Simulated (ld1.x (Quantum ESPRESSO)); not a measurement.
# Pseudopotential generation for promethium: TM, PBEsol

Do these settings give a usable potential? It is generated, then checked for transferability, scattering, ghosts and hardness.

Method: ld1.x (Quantum ESPRESSO) 7.5, PBEsol, scalar-relativistic.

### 1 The atom and the settings

Typed settings, in words:

| Item | Value |
| --- | --- |
| element | promethium (Pm, Z = 61) |
| type | norm-conserving Troullier–Martins (Kleinman–Bylander form) |
| frozen core | [Kr] 4d10 5s2 |
| valence charge | 13 |
| reference configuration | 4f4 5p6 5d1 6s2 6p0 |
| partial waves | 6s (bound): rc 3.20 bohr; 5p (bound): rc 2.75 bohr; 4f (bound): rc 1.65 bohr; 5d (bound): rc 2.00 bohr |
| local potential | the d channel |
| core correction | not asked for |

The nodes and maxima of the atom's own shells, from an earlier all-electron run, set the scale for the radii.

All-electron outer shells of the reference configuration (PBEsol, scalar-relativistic, ld1.x):

```json
{"shell": "4d", "level (eV)": "-129.20", "outermost node (bohr)": "0.29", "outermost maximum (bohr)": "0.60"}
{"shell": "5s", "level (eV)": "-45.24", "outermost node (bohr)": "0.70", "outermost maximum (bohr)": "1.27"}
{"shell": "5p", "level (eV)": "-25.35", "outermost node (bohr)": "0.75", "outermost maximum (bohr)": "1.44"}
{"shell": "4f", "level (eV)": "-7.52", "outermost node (bohr)": "–", "outermost maximum (bohr)": "0.62"}
{"shell": "6s", "level (eV)": "-3.96", "outermost node (bohr)": "1.70", "outermost maximum (bohr)": "3.54"}
{"shell": "5d", "level (eV)": "-2.86", "outermost node (bohr)": "0.85", "outermost maximum (bohr)": "2.04"}
{"shell": "6p", "level (eV)": "-1.32", "outermost node (bohr)": "2.03", "outermost maximum (bohr)": "4.72"}
```

### 2 Generation

Pm.in

```
 &input
   title='Pm', zed=61., rel=1, dft='PBESOL', iswitch=3,
   config='[Xe] 4f4 5d1 6s2 6p0',
   nld=4, rlderiv=3.50, eminld=-4.0, emaxld=5.0, deld=0.02
 /
 &inputp
   pseudotype=2, tm=.true., lloc=2,
   nlcc=.false.,
   file_pseudopw='Pm.UPF', file_wfcaegen='ae.wfc', file_wfcncgen='nc.wfc', file_beta='beta', file_chi='chi'
 /
4
6S  1  0   2.00   0.00  3.20  3.20  0.0
5P  2  1   6.00   0.00  2.75  2.75  0.0
4F  4  3   4.00   0.00  1.65  1.65  0.0
5D  3  2   1.00   0.00  2.00  2.00  0.0
 &test
   configts(1)='4f4 5p6 5d1 6s2 6p0'
 /
```

Started as:

```
$ ld1.x < Pm.in > Pm.out
```

Output in Pm.out (without the banner and most projector matrices):

```text
     Program LD1 v.7.5
     --------------------------- All-electron run ----------------------------

     Pm
     scalar relativistic calculation

     atomic number is 61.00
     dft =PBESOL   lsd =0 sic =0 latt =0  beta=0.20 tr2=1.0E-14
     Exchange-correlation= PBESOL
                           (   1   4  10   8   0   0   0)
     mesh =1259 r(mesh) = 100.89962 a.u. xmin = -7.00 dx = 0.01250
     1 Ry =  13.60569312 eV, c = 137.03599908

     n l     nl                  e(Ry)          e(Ha)          e(eV)
     1 0     1S 1( 2.00)     -3308.2434     -1654.1217    -45010.9443
     2 0     2S 1( 2.00)      -538.3126      -269.1563     -7324.1158
     2 1     2P 1( 6.00)      -480.8238      -240.4119     -6541.9405
     3 0     3S 1( 2.00)      -117.8146       -58.9073     -1602.9498
     3 1     3P 1( 6.00)       -99.7669       -49.8834     -1357.3974
     4 0     4S 1( 2.00)       -23.8134       -11.9067      -323.9975
     4 1     4P 1( 6.00)       -17.8791        -8.9395      -243.2575
     3 2     3D 1(10.00)       -75.0174       -37.5087     -1020.6636
     5 0     5S 1( 2.00)        -3.3248        -1.6624       -45.2355
     5 1     5P 1( 6.00)        -1.8632        -0.9316       -25.3503
     4 2     4D 1(10.00)        -9.4960        -4.7480      -129.2002
     4 3     4F 1( 4.00)        -0.5525        -0.2762        -7.5171
     5 2     5D 1( 1.00)        -0.2099        -0.1049        -2.8555
     6 0     6S 1( 2.00)        -0.2907        -0.1454        -3.9557
     6 1     6P 1( 0.00)        -0.0972        -0.0486        -1.3227

     final scf error:  8.4E-16 reached in  31 iterations

     Etot =  -20033.762463 Ry,  -10016.881231 Ha, -272573.224170 eV

     Ekin =   21368.085365 Ry,   10684.042682 Ha,  290727.612096 eV
     Encl =  -48695.043376 Ry,  -24347.521688 Ha, -662529.816789 eV
     Eh   =    7742.547606 Ry,    3871.273803 Ha,  105342.726718 eV
     Exc  =    -449.352057 Ry,    -224.676029 Ha,   -6113.746196 eV

     normalization and overlap integrals

     s(1S/1S) =  1.000000  <r> =   0.0232  <r2> =    0.0007  r(max) =   0.0148
     s(2S/2S) =  1.000000  <r> =   0.0990  <r2> =    0.0116  r(max) =   0.0843
     s(2P/2P) =  1.000000  <r> =   0.0871  <r2> =    0.0093  r(max) =   0.0673
     s(3S/3S) =  1.000000  <r> =   0.2607  <r2> =    0.0776  r(max) =   0.2379
     s(3P/3P) =  1.000000  <r> =   0.2589  <r2> =    0.0777  r(max) =   0.2350
     s(4S/4S) =  1.000000  <r> =   0.5921  <r2> =    0.3956  r(max) =   0.5497
     s(4P/4P) =  1.000000  <r> =   0.6265  <r2> =    0.4463  r(max) =   0.5779
     s(3D/3D) =  1.000000  <r> =   0.2363  <r2> =    0.0657  r(max) =   0.1924
     s(5S/5S) =  1.000000  <r> =   1.4162  <r2> =    2.2548  r(max) =   1.2701
     s(5P/5P) =  1.000000  <r> =   1.6502  <r2> =    3.0919  r(max) =   1.4393
     s(4D/4D) =  1.000000  <r> =   0.6850  <r2> =    0.5441  r(max) =   0.6000
     s(4F/4F) =  1.000000  <r> =   0.9597  <r2> =    1.2151  r(max) =   0.6229
     s(5D/5D) =  1.000000  <r> =   2.8675  <r2> =   10.0576  r(max) =   2.0424
     s(6S/6S) =  1.000000  <r> =   4.1355  <r2> =   19.3864  r(max) =   3.5400
     s(6P/6P) =  1.000000  <r> =   5.7006  <r2> =   37.4259  r(max) =   4.7191

     ------------------------ End of All-electron run ------------------------

     --------------------- Generating NC pseudopotential ---------------------

      Generating local pot.: lloc=2, matching radius rcloc =   2.0000

      Wfc   6S  rcut= 3.203  Using Troullier-Martins method

      Wfc   5P  rcut= 2.757  Using Troullier-Martins method

      Wfc   4F  rcut= 1.631  Using Troullier-Martins method

     ------------------- End of pseudopotential generation -------------------

     [... the all-electron block is printed once more ...]


     Computing logarithmic derivative in   3.51801
     Message from routine run_pseudo:
     Warning: convergence not achieved
     Computing logarithmic derivative in   3.51801
     Computing the partial wave expansion
     R is outside the sphere for l=    0 j= 0.00
     R is outside the sphere for l=    1 j= 0.00
       no projector for channel:   2
     R is outside the sphere for l=    3 j= 0.00

     ---------------------- Testing the pseudopotential ----------------------

     Pm
     scalar relativistic calculation

     atomic number is 61.00   valence charge is 13.00
     dft =PBESOL   lsd =0 sic =0 latt =0  beta=0.20 tr2=1.0E-14
     mesh =1259 r(mesh) = 100.89962 xmin = -7.00 dx = 0.01250

     n l     nl             e AE (Ry)        e PS (Ry)    De AE-PS (Ry)
     4 3     4F   1( 4.00)       -0.55250       -0.55250        0.00000
     2 1     5P   1( 6.00)       -1.86321       -1.86321       -0.00000
     3 2     5D   1( 1.00)       -0.20988       -0.20987       -0.00000
     1 0     6S   1( 2.00)       -0.29074       -0.29074        0.00000
     3 1     6P   1( 0.00)       -0.09722       -0.10361        0.00640  !

     eps = 2.1E-10  iter =201

     Etot =  -20033.762463 Ry,  -10016.881231 Ha, -272573.224170 eV
     Etotps =   -96.627499 Ry,     -48.313750 Ha,   -1314.684105 eV

     Ekin =     101.265225 Ry,      50.632612 Ha,    1377.783573 eV
     Encl =    -204.147497 Ry,    -102.073748 Ha,   -2777.568192 eV
     Ehrt =      86.217829 Ry,      43.108914 Ha,    1173.053321 eV
     Ecxc =     -12.303930 Ry,      -6.151965 Ha,    -167.403500 eV
     Epseu=     -67.659126 Ry,     -33.829563 Ha,    -920.549307 eV

     ---------------------- End of pseudopotential test ----------------------
```

Wall time 3.6 s (1 thread of Intel Xeon 6975P-C, shared host). This counts the later configuration tests of the new file too.

Partial waves on a coarse radial grid (AE all-electron, PS pseudo):

| r (bohr) | 4f AE | 4f PS |
| --- | --- | --- |
| 0.160 | 0.1917 | 0.0165 |
| 0.320 | 0.6662 | 0.2016 |
| 0.480 | 0.9578 | 0.6428 |
| 0.640 | 1.0255 | 1.0619 |
| 0.800 | 0.9703 | 1.1724 |
| 0.960 | 0.8678 | 1.0282 |
| 1.120 | 0.7557 | 0.8250 |
| 1.280 | 0.6495 | 0.6653 |
| 1.440 | 0.5541 | 0.5552 |
| 1.600 | 0.4710 | 0.4710 |
| 1.760 | 0.3996 | 0.3996 |
| 1.920 | 0.3390 | 0.3390 |
| 2.080 | 0.2878 | 0.2878 |
| 2.240 | 0.2446 | 0.2446 |
| 2.400 | 0.2082 | 0.2082 |
| 2.560 | 0.1777 | 0.1777 |
| 2.720 | 0.1520 | 0.1520 |
| 2.880 | 0.1304 | 0.1304 |
| 3.040 | 0.1122 | 0.1122 |
| 3.200 | 0.0967 | 0.0967 |
| 3.360 | 0.0836 | 0.0836 |
| 3.520 | 0.0724 | 0.0724 |
| 3.680 | 0.0628 | 0.0628 |
| 3.840 | 0.0546 | 0.0546 |
| 4.000 | 0.0475 | 0.0475 |
| 4.160 | 0.0414 | 0.0414 |

### 3 Configuration tests

Pm.test.in

```
 &input
   title='Pm', zed=61., rel=1, dft='PBESOL', iswitch=2,
   config='[Xe] 4f4 5d1 6s2 6p0'
 /
 &test
   file_pseudo='Pm.UPF', nconf=8,
   configts(1)='4f4 5p6 5d1 6s2 6p0',
   configts(2)='4f5 5p6 5d0 6s2 6p0',
   configts(3)='4f5 5p6 5d0 6s1 6p0',
   configts(4)='4f5 5p6 5d0 6s0 6p0',
   configts(5)='4f5 5p6 5d1 6s1 6p0',
   configts(6)='4f4 5p6 5d0 6s2 6p0',
   configts(7)='4f3 5p6 5d0 6s0 6p0',
   configts(8)='4f5 5p5 5d0 6s2 6p0'
 /
```

Started as:

```
$ ld1.x < Pm.test.in > Pm.test.out
```

Pm.test.out, the pseudopotential blocks, each with the warnings that came before it:

```text
     Warning: convergence not achieved
     ---------------------- Testing the pseudopotential ----------------------

     Pm
     scalar relativistic calculation

     atomic number is 61.00   valence charge is 13.00
     dft =PBESOL   lsd =0 sic =0 latt =0  beta=0.20 tr2=1.0E-14
     mesh =1259 r(mesh) = 100.89962 xmin = -7.00 dx = 0.01250

     n l     nl             e AE (Ry)        e PS (Ry)    De AE-PS (Ry)
     4 3     4F   1( 4.00)       -0.55250       -0.55250        0.00000
     2 1     5P   1( 6.00)       -1.86321       -1.86321       -0.00000
     3 2     5D   1( 1.00)       -0.20988       -0.20987       -0.00000
     1 0     6S   1( 2.00)       -0.29074       -0.29074        0.00000
     3 1     6P   1( 0.00)       -0.09722       -0.10361        0.00640  !

     eps = 2.1E-10  iter =201

     Etot =  -20033.762463 Ry,  -10016.881231 Ha, -272573.224170 eV
     Etotps =   -96.627499 Ry,     -48.313750 Ha,   -1314.684105 eV

     Ekin =     101.265225 Ry,      50.632612 Ha,    1377.783573 eV
     Encl =    -204.147497 Ry,    -102.073748 Ha,   -2777.568192 eV
     Ehrt =      86.217829 Ry,      43.108914 Ha,    1173.053321 eV
     Ecxc =     -12.303930 Ry,      -6.151965 Ha,    -167.403500 eV
     Epseu=     -67.659126 Ry,     -33.829563 Ha,    -920.549307 eV

     ---------------------- End of pseudopotential test ----------------------

     Warning: convergence not achieved
     ---------------------- Testing the pseudopotential ----------------------

     Pm
     [...]
     n l     nl             e AE (Ry)        e PS (Ry)    De AE-PS (Ry)
     4 3     4F   1( 5.00)       -0.16088       -0.14641       -0.01447  !
     2 1     5P   1( 6.00)       -1.66715       -1.64156       -0.02559  !
     3 2     5D   1( 0.00)       -0.13369       -0.12835       -0.00534  !
     1 0     6S   1( 2.00)       -0.26167       -0.26370        0.00203
     3 1     6P   1( 0.00)       -0.08849       -0.08785       -0.00064

     eps = 8.6E-12  iter =201

     Etot =  -20033.942866 Ry,  -10016.971433 Ha, -272575.678672 eV
     Etotps =   -96.802165 Ry,     -48.401082 Ha,   -1317.060545 eV
     dEtot_ae =      -0.180403 Ry
     dEtot_ps =      -0.174665 Ry,   Delta E=      -0.005738 Ry

     [...]
     ---------------------- End of pseudopotential test ----------------------

     Warning: convergence not achieved
     ---------------------- Testing the pseudopotential ----------------------

     Pm
     [...]
     n l     nl             e AE (Ry)        e PS (Ry)    De AE-PS (Ry)
     4 3     4F   1( 5.00)       -0.60282       -0.58901       -0.01381  !
     2 1     5P   1( 6.00)       -2.11321       -2.08981       -0.02340  !
     3 2     5D   1( 0.00)       -0.53494       -0.53186       -0.00308
     1 0     6S   1( 1.00)       -0.61061       -0.61703        0.00643  !
     3 1     6P   1( 0.00)       -0.38535       -0.38816        0.00281

     eps = 6.8E-11  iter =201

     Etot =  -20033.509903 Ry,  -10016.754951 Ha, -272569.787911 eV
     Etotps =   -96.364959 Ry,     -48.182480 Ha,   -1311.112064 eV
     dEtot_ae =       0.252560 Ry
     dEtot_ps =       0.262540 Ry,   Delta E=      -0.009980 Ry

     [...]
     ---------------------- End of pseudopotential test ----------------------

     ---------------------- Testing the pseudopotential ----------------------

     Pm
     [...]
     n l     nl             e AE (Ry)        e PS (Ry)    De AE-PS (Ry)
     4 3     4F   1( 5.00)       -1.11842       -1.09987       -0.01854  !
     2 1     5P   1( 6.00)       -2.63052       -2.60710       -0.02342  !
     3 2     5D   1( 0.00)       -0.99548       -0.99429       -0.00119
     1 0     6S   1( 0.00)       -0.98657       -0.99874        0.01217  !
     3 1     6P   1( 0.00)       -0.70339       -0.71331        0.00992  !

     eps = 7.8E-15  iter = 18

     Etot =  -20032.713119 Ry,  -10016.356560 Ha, -272558.947124 eV
     Etotps =   -95.558763 Ry,     -47.779381 Ha,   -1300.143200 eV
     dEtot_ae =       1.049344 Ry
     dEtot_ps =       1.068737 Ry,   Delta E=      -0.019393 Ry

     [...]
     ---------------------- End of pseudopotential test ----------------------

     Warning: convergence not achieved
     ---------------------- Testing the pseudopotential ----------------------

     Pm
     [...]
     n l     nl             e AE (Ry)        e PS (Ry)    De AE-PS (Ry)
     4 3     4F   1( 5.00)       -0.08307       -0.06997       -0.01310  !
     2 1     5P   1( 6.00)       -1.58756       -1.56631       -0.02125  !
     3 2     5D   1( 1.00)       -0.08883       -0.08701       -0.00182
     1 0     6S   1( 1.00)       -0.23271       -0.23696        0.00425
     3 1     6P   1( 0.00)       -0.07536       -0.07580        0.00045

     eps = 6.4E-11  iter =201

     Etot =  -20033.806097 Ry,  -10016.903048 Ha, -272573.817835 eV
     Etotps =   -96.658614 Ry,     -48.329307 Ha,   -1315.107443 eV
     dEtot_ae =      -0.043634 Ry
     dEtot_ps =      -0.031115 Ry,   Delta E=      -0.012519 Ry

     [...]
     ---------------------- End of pseudopotential test ----------------------

     Warning: convergence not achieved
     ---------------------- Testing the pseudopotential ----------------------

     Pm
     [...]
     n l     nl             e AE (Ry)        e PS (Ry)    De AE-PS (Ry)
     4 3     4F   1( 4.00)       -1.17475       -1.18211        0.00736  !
     2 1     5P   1( 6.00)       -2.47047       -2.47447        0.00400
     3 2     5D   1( 0.00)       -0.74022       -0.74178        0.00157
     1 0     6S   1( 2.00)       -0.72467       -0.72324       -0.00143
     3 1     6P   1( 0.00)       -0.46064       -0.47661        0.01597  !

     eps = 5.1E-10  iter =201

     Etot =  -20033.298064 Ry,  -10016.649032 Ha, -272566.905706 eV
     Etotps =   -96.162383 Ry,     -48.081191 Ha,   -1308.355868 eV
     dEtot_ae =       0.464398 Ry
     dEtot_ps =       0.465117 Ry,   Delta E=      -0.000718 Ry

     [...]
     ---------------------- End of pseudopotential test ----------------------

     Warning: n=1, l=0 expected 0 nodes, found 1
     ---------------------- Testing the pseudopotential ----------------------

     Pm
     [...]
     n l     nl             e AE (Ry)        e PS (Ry)    De AE-PS (Ry)
     4 3     4F   1( 3.00)       -3.74272       -3.66392       -0.07880  !
     2 1     5P   1( 6.00)       -4.68821       -4.68792       -0.00030
     3 2     5D   1( 0.00)       -2.68218       -2.66262       -0.01956  !
     1 0     6S   1( 0.00)       -2.24589       -2.87223        0.62634  !
     3 1     6P   1( 0.00)       -1.80471       -1.87843        0.07372  !

     eps = 6.9E-15  iter = 15

     Etot =  -20027.980370 Ry,  -10013.990185 Ha, -272494.554784 eV
     Etotps =   -90.903149 Ry,     -45.451574 Ha,   -1236.800345 eV
     dEtot_ae =       5.782093 Ry
     dEtot_ps =       5.724351 Ry,   Delta E=       0.057742 Ry

     [...]
     ---------------------- End of pseudopotential test ----------------------

     Warning: convergence not achieved
     ---------------------- Testing the pseudopotential ----------------------

     Pm
     [...]
     n l     nl             e AE (Ry)        e PS (Ry)    De AE-PS (Ry)
     4 3     4F   1( 5.00)       -0.94010       -0.95483        0.01473  !
     2 1     5P   1( 5.00)       -2.40437       -2.38721       -0.01715  !
     3 2     5D   1( 0.00)       -0.72209       -0.71938       -0.00271
     1 0     6S   1( 2.00)       -0.72085       -0.72374        0.00289
     3 1     6P   1( 0.00)       -0.45838       -0.46716        0.00878  !

     eps = 4.2E-09  iter =201

     Etot =  -20031.919045 Ry,  -10015.959523 Ha, -272548.143194 eV
     Etotps =   -94.798715 Ry,     -47.399357 Ha,   -1289.802221 eV
     dEtot_ae =       1.843418 Ry
     dEtot_ps =       1.828785 Ry,   Delta E=       0.014633 Ry

     [...]
     ---------------------- End of pseudopotential test ----------------------
```

Energies count from the reference configuration 4f4 5p6 5d1 6s2 6p0; the error is all-electron less pseudo. A star marks tests that logged a warning.

```csv
valence configuration,charge,ΔE all-electron (eV),error AE − PS (meV)
4f5 5p6 5d0 6s2 6p0 *,0,-2.455,-78
4f5 5p6 5d0 6s1 6p0 *,+1,3.436,-136
4f5 5p6 5d0 6s0 6p0,+2,14.277,-264
4f5 5p6 5d1 6s1 6p0 *,0,-0.594,-170
4f4 5p6 5d0 6s2 6p0 *,+1,6.318,-9.8
4f3 5p6 5d0 6s0 6p0 *,+4,78.669,+786
4f5 5p5 5d0 6s2 6p0 *,+1,25.081,+199
```

### 4 Logarithmic derivatives

Taken from the files of the generation run. The phase is arctan(r·u′/u) with u = r·R, unwrapped, with energies in Ry. A pole is an energy at which the radial function vanishes at the test radius. The pseudo phase is shifted by a multiple of π to meet the all-electron one at the reference energy. Levels narrower than the energy grid can be missing from the poles. The last column is the largest difference on the grid between −1 and +1 Ry.

| channel | radius (bohr) | reference (Ry) | poles AE | poles PS | window around the reference with phases within 0.05 rad (Ry) | largest difference near zero (rad) |
| --- | --- | --- | --- | --- | --- | --- |
| s | 3.52 | -0.29 | -3.31, 1.17 | -1.63, 1.07, 4.16 | -1.5 to 1.7 | 0.012 |
| p | 3.52 | -1.86 | -1.81, 2.10 | -1.81, 1.78 | below -0.1 | 0.282 |
| d | 3.52 | -0.21 | 0.17, 3.82 | 0.17, 3.74 | below 1.6 | 0.002 |
| f | 3.52 | -0.55 | -0.54, 2.29 | -0.54, 2.50 | below 0.7 | 0.069 |

Phases (rad) along the scan:

| E (Ry) | p AE | p PS | s AE | s PS |
| --- | --- | --- | --- | --- |
| -4.00 | 1.417 | 1.417 | 1.411 | 1.414 |
| -3.52 | 1.404 | 1.404 | 1.384 | 1.401 |
| -3.04 | 1.387 | 1.387 | -1.742 | 1.384 |
| -2.56 | 1.358 | 1.358 | -1.771 | 1.361 |
| -2.08 | 1.255 | 1.254 | -1.804 | 1.324 |
| -1.60 | -1.741 | -1.742 | -1.856 | -1.742 |
| -1.12 | -1.830 | -1.832 | -1.956 | -1.952 |
| -0.64 | -1.930 | -1.938 | -2.243 | -2.243 |
| -0.16 | -2.164 | -2.208 | -3.605 | -3.606 |
| 0.32 | -3.159 | -3.440 | -4.447 | -4.452 |
| 0.80 | -4.291 | -4.394 | -4.639 | -4.651 |
| 1.28 | -4.557 | -4.611 | -4.730 | -4.754 |
| 1.76 | -4.664 | -4.709 | -4.796 | -4.854 |
| 2.24 | -4.729 | -4.781 | -4.868 | -5.077 |
| 2.72 | -4.784 | -4.860 | -4.981 | -6.938 |
| 3.20 | -4.844 | -4.999 | -5.289 | -7.666 |
| 3.68 | -4.936 | -5.547 | -6.715 | -7.792 |
| 4.16 | -5.161 | -7.280 | -7.498 | -7.854 |
| 4.64 | -6.322 | -7.636 | -7.675 | -7.903 |

### 5 Plane-wave convergence, by spherical Bessel functions

A separate test, outside the generator: the pseudo-atom's Hamiltonian at the reference potential is diagonalised in spherical Bessel functions j_l(qr) that vanish at 20 bohr, with q² up to the cutoff.

All-electron valence levels (Ry): 6s -0.2907, 5p -1.8632, 6p -0.0972, 4f -0.5525, 5d -0.2099. The lowest levels of each channel (Ry) by cutoff; the last column sums, over occupied levels, occupation times the distance from the level at 400 Ry. A positive value at high cutoff is not a bound level.

| cutoff (Ry) | s #1 | s #2 | p #1 | p #2 | f #1 | d #1 | Σ f·Δε (mRy) |
| --- | --- | --- | --- | --- | --- | --- | --- |
| 8 | -1.5430 | -0.2904 | -1.8146 | -0.0941 | 0.0954 | -0.1739 | 2919.7 |
| 18 | -1.6264 | -0.2907 | -1.8629 | -0.1036 | 0.0954 | -0.2097 | 2593.4 |
| 30 | -1.6274 | -0.2907 | -1.8632 | -0.1036 | 0.0954 | -0.2098 | 2591.7 |
| 50 | -1.6275 | -0.2907 | -1.8632 | -0.1036 | 0.0954 | -0.2099 | 2591.6 |
| 80 | -1.6275 | -0.2907 | -1.8632 | -0.1036 | -0.0353 | -0.2099 | 2068.6 |
| 120 | -1.6275 | -0.2907 | -1.8632 | -0.1036 | -0.5342 | -0.2099 | 73.4 |
| 160 | -1.6275 | -0.2907 | -1.8632 | -0.1036 | -0.5521 | -0.2099 | 1.6 |
| 180 | -1.6275 | -0.2907 | -1.8632 | -0.1036 | -0.5521 | -0.2099 | 1.5 |
| 230 | -1.6275 | -0.2907 | -1.8632 | -0.1036 | -0.5524 | -0.2099 | 0.4 |
| 300 | -1.6275 | -0.2907 | -1.8632 | -0.1036 | -0.5525 | -0.2099 | 0.0 |
| 400 | -1.6275 | -0.2907 | -1.8632 | -0.1036 | -0.5525 | -0.2099 | 0.0 |

The sum stays within 10 mRy from 160 Ry and within 1 mRy from 230 Ry. The sum leaves out empty levels, which can need more. Ghost test: ghost state, bound below the all-electron valence or empty levels of the same l: s at -22.1 eV.

### 6 What came out

| quantity | value |
| --- | --- |
| cutoffs for 10 and 1 mRy, occupied levels | 160 Ry and 230 Ry |
| bound ghosts | s at -22.14 eV |
| largest test error (AE − PS) | +786 meV, for 4f3 5p6 5d0 6s0 6p0 (one of 7 tests with a warning) |
| largest phase difference near zero energy, channels read | 0.282 rad |

**Reading.** A bound ghost (s) makes it unfit for use: electrons can fall into a state that the atom doesn't have. By total energies transferability is poor: the largest error is 786 meV on 78.7 eV, for 4f3 5p6 5d0 6s0 6p0. That test lies far up in energy; among those under 40 eV, nearer to bonding, the largest error is 264 meV. The potential is very hard: the looser tolerance needs 160 Ry. The slowest occupied level is 4f: taken alone it needs 160 Ry to come within 1 mRy, against 18 Ry for 5d. Near zero energy the largest phase difference among the channels read is 0.28 rad, in the p channel. All of this concerns the isolated atom, not yet a solid.
